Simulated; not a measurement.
# NaBiH4: from a guess to a relaxed structure

The task: take a trial cell of NaBiH4 to zero force and stress.

Program: an electronic-structure code. Level of theory: DFT PBE, scalar-relativistic, plane waves, PAW. These are calculated values, not measurements.

## 1. The starting structure

The structure is tetragonal, space group P4/mmm (No. 123). Conventional cell: a = 4.269 Å, b = 4.269 Å, c = 6.468 Å, α = 90.00°, β = 90.00°, γ = 90.00°. Around Na (site symmetry 4/mmm) lie 8 H at 3.21 Å. Bi (site symmetry 4/mmm) has 6 H at 2.13 to 2.16 Å as nearest neighbours. H (site symmetry 4mm) is surrounded by 1 H at 2.16 Å and 1 Bi at 2.16 Å. H (site symmetry mmm) has 2 Bi at 2.13 Å as nearest neighbours.

As a file:

```
Na Bi H
1.0
     4.26947    0.00000    0.00000
     0.00000    4.26947    0.00000
     0.00000    0.00000    6.46844
Na Bi H
1 1 4
Cartesian
  2.1347 2.1347 3.2342
  0.0000 0.0000 0.0000
  0.0000 0.0000 4.3121
  2.1347 0.0000 0.0000
  0.0000 2.1347 0.0000
  0.0000 0.0000 2.1563
```

A structure generator made this guess: perovskite family, Dion-Jacobson layers, n = 1 (P4/mmm, No. 123). Its size is a rough estimate.

## 2. Probe: one point on a coarse mesh

input.yaml

```yaml
crystal:
  lattice:
    - [4.26946614, 0.0, 0.0]
    - [0.0, 4.26946614, 0.0]
    - [0.0, 0.0, 6.46843901]
  atoms:
    - { symbol: Na, position: [0.5, 0.5, 0.5] }
    - { symbol: Bi, position: [0.0, 0.0, 0.0] }
    - { symbol: H, position: [0.0, 0.0, 0.66664352] }
    - { symbol: H, position: [0.5, 0.0, 0.0] }
    - { symbol: H, position: [0.0, 0.5, 0.0] }
    - { symbol: H, position: [0.0, 0.0, 0.33335648] }
basis:
  ecutwfc: 420
kpoints:
  mp_grid: { grid: [4, 4, 4] }
hamiltonian:
  xc: pbe
scf:
  occupations: { method: gaussian, width: 0.1 }
  lower_state_search: "off"
output:
  forces: true
  stress: true
  eigenvalues: true
```

Started as:

```sh
$ dft run input.yaml --threads 1 --pin off --max-ram 2048MiB --backend cpu --events-out ev --progress --plain --runs-dir out
```

Standard output:

```text
Warning: RAYON_NUM_THREADS=1 ignored (pool sized by the plan → 1); use --threads N
Engine: dft, x86_64-unknown-linux-gnu
Pseudopotentials: kind: paw
Pseudopotential: Na, paw, valence charge 9, recommended cutoff 420 eV (normal), Na.paw
Pseudopotential: Bi, paw, valence charge 15, recommended cutoff 420 eV (normal), Bi.paw
Pseudopotential: H, paw, valence charge 1, recommended cutoff 420 eV (normal), H.paw
Functional definition: PBE
  parameter kappa = 0.804
  parameter beta = 0.06672455060314922
  exchange = pbe_x(kappa = kappa, mu = beta*pi^2/3)
  correlation = pbe_c(beta = beta)
Crystal: 6 atoms, lattice volume = 117.909 Å³
Basis set: ecut = 420 eV, 2285 PW (Γ), exchange–correlation on 60×60×90 points (8 copies of the dense FFT grid, shifted against one another)
Bands: 20, of which v1, the nominal top of the filled ones, is band 14 counted from 1 (13 counted from 0)
Symmetry: 16 space group operations
Space group: P4/mmm (ITA 123), of the structure as read, at distance tolerance 4.9e-5 Å
k-points: 18 of 64
Non-local potential: Na, projectors of the file, l = 0: 3, l = 1: 2, l = 2: 1
Non-local potential: Bi, projectors of the file, l = 0: 2, l = 1: 2, l = 2: 2, l = 3: 2
Non-local potential: H, projectors of the file, l = 0: 2, l = 1: 1
PAW form: soft (Blöchl's): semilocal exchange-correlation on the pseudo side does not see the compensation charge
PAW one-centre angular grid: Na, 110 points (default); XC on 64 Gauss nodes
PAW one-centre angular grid: Bi, 590 points (default); XC on 64 Gauss nodes
PAW one-centre angular grid: H, 110 points (default); XC on 64 Gauss nodes
Initial density: superposition of atomic densities (neutral atoms: chi_scale 0, normalization atom), corrected by the library's trained network
Initial wavefunctions: pseudopotential atomic-orbital guess
Functional: x = pbe(κ = 0.804, μ = 0.2195149727645171), c = pbe(β = 0.06672455060314922)
SCF iter   1: F=—  HF=-13943.625352 eV  |F-HF|=—  |Δ(HF+E_count)|=         —  Δρ=6.56e-3  dr2=1.83e-1  ethr=1.77e-3  ⟨swp⟩=5.8  Hψ=1789  notcnv=0
preconditioner: auto → LDOS  [insulator: Δε(μ)=0.117 eV  Ē_g=6.859 eV  σ=0.100 eV  W_gap=0.57  n_scr=20 (ndim 8)  ℏωp=9.7 eV  f_vac=0.125  D(μ)=3.27/eV (n_scr^D=20)  ε∞_Penn≈3.0  β→1.0]
SCF iter   2: F=—  HF=-13943.585295 eV  |F-HF|=—  |Δ(HF+E_count)|=   4.01e-2  Δρ=1.67e-3  dr2=1.68e-3  ethr=6.52e-4  ⟨swp⟩=2.1  Hψ=586  notcnv=0  defer=18
SCF iter   3: F=—  HF=-13943.587752 eV  |F-HF|=—  |Δ(HF+E_count)|=   2.46e-3  Δρ=5.18e-4  dr2=2.14e-4  ethr=5.99e-6  ⟨swp⟩=2.0  Hψ=597  notcnv=0  defer=18
SCF iter   4: F=—  HF=-13943.587774 eV  |F-HF|=—  |Δ(HF+E_count)|=   2.17e-5  Δρ=3.10e-4  dr2=7.12e-5  ethr=7.63e-7  ⟨swp⟩=2.0  Hψ=581  notcnv=0  defer=18
SCF iter   5: F=—  HF=-13943.587706 eV  |F-HF|=—  |Δ(HF+E_count)|=   6.74e-5  Δρ=8.04e-5  dr2=7.76e-6  ethr=2.54e-7  ⟨swp⟩=2.8  Hψ=569  notcnv=0  defer=18
SCF iter   6: F=—  HF=-13943.587708 eV  |F-HF|=—  |Δ(HF+E_count)|=   1.75e-6  Δρ=1.87e-5  dr2=2.96e-7  ethr=2.77e-8  ⟨swp⟩=2.2  Hψ=564  notcnv=0  defer=18
SCF iter   7: F=-13943.587708 eV  HF=-13943.587708 eV  |F-HF|=9.46e-9  |Δ(HF+E_count)|=   7.83e-8  Δρ=4.19e-6  dr2=1.64e-8  ethr=3.57e-10  ⟨swp⟩=9.6  Hψ=1784  notcnv=0
SCF 1 converged in 7 iterations: F = -13943.587708 eV  dr2 = 1.64e-8
SCF converged after 7 iterations
Free energy (F): -13943.587708 eV
Harris-Foulkes:  -13943.587708 eV  (|F-HF|=9.46e-9)
Internal energy: -13943.574744 eV  (E = F + TS)
E sigma→0 (E₀):  -13943.581226 eV
Entropy (-TS):   -0.012964 eV (-2.161 meV/atom)
Fermi energy:    2.998583 eV
--- Per-component energies (eV) ---
  E_band       = -461.813982
  E_kinetic    = 471.613761
  E_local      = -3523.647270  (includes V_loc(G=0)·N_el)
  E_nonlocal   = 681.713327
  E_hartree    = 1237.235041
  E_xc         = -223.905697
  E_vxc        = -237.552563  (∫ρ·V_xc dr)
  E_paw        = -10928.111142  (= ΣΔE_a)
  E_vpaw       = -328.407888  (= ΣTr[D̂ρ^β])
  E_aug_tail   = -0.004914  (compensation charges beyond the density's cutoff)
  E_ewald      = -1658.467850
  E_smearing   = -0.012964  (= −TS)
  E_closure    = -0.000000  (closes the sum)
  Σ components = -13943.587708   (vs F -13943.587708, Δ=0.00e0)
--- Forces (eV/Å), atoms counted from 1 ---
  atom   1  Na     0.00000000     0.00000000     0.00000000
  atom   2  Bi     0.00000000     0.00000000     0.00000000
  atom   3  H      0.00000000     0.00000000     0.17603309
  atom   4  H      0.00000000     0.00000000     0.00000000
  atom   5  H     -0.00000000     0.00000000     0.00000000
  atom   6  H      0.00000000     0.00000000    -0.17603309
  max |Σ_I F_I| component: 1.27e-29 eV/Å
--- Stress (GPa, compression-positive) ---
       -1.260143       0.000000       0.000000
        0.000000      -1.260143       0.000000
        0.000000       0.000000      -0.643345
  P = ⅓ Tr σ = -1.0545 GPa (-10.545 kbar)
--- Band table (eV; the first three rows and the last of 18) ---
  k-point 0: bands = ["-51.2016", "-23.1187", "-23.0964", "-23.0964", "-20.1659", "-20.1118", "-20.0764", "-20.0717", "-20.0717", "-9.0192", "-1.1493", "-0.4279", "0.9818", "2.6439", "2.8976", "2.8976", "6.7315", "7.0538", "8.8481", "9.7493"]
  k-point 1: bands = ["-51.2016", "-23.1187", "-23.0964", "-23.0964", "-20.1659", "-20.1118", "-20.0763", "-20.0717", "-20.0717", "-9.0069", "-1.9546", "0.8659", "0.9855", "2.7856", "2.9137", "2.9137", "5.9500", "6.3872", "8.5876", "9.1385"]
  k-point 2: bands = ["-51.2016", "-23.1187", "-23.0964", "-23.0964", "-20.1659", "-20.1118", "-20.0762", "-20.0717", "-20.0717", "-8.9944", "-2.3358", "0.9891", "1.8675", "2.9301", "2.9301", "3.4199", "4.4917", "5.6454", "8.7976", "8.7976"]
  k-point 17: bands = ["-51.2014", "-23.1181", "-23.0995", "-23.0995", "-20.1216", "-20.1063", "-20.0763", "-20.0763", "-20.0552", "-7.7478", "-2.5089", "-2.5089", "-1.5273", "3.1222", "5.1491", "5.1491", "5.3425", "6.0086", "6.0356", "9.0916"]
```

Run time: 2.8 s. Hardware: 1 thread of Intel Xeon Platinum 8259CL at 2.50GHz (Skylake/Cascade Lake), shared host; peak memory 0.42 GiB.

From the probe: pressure -1.1 GPa, largest force 0.18 eV/Å, gap on this mesh none (metal). The relaxation goes to the converged mesh at once.

[end of part 1 of 2]
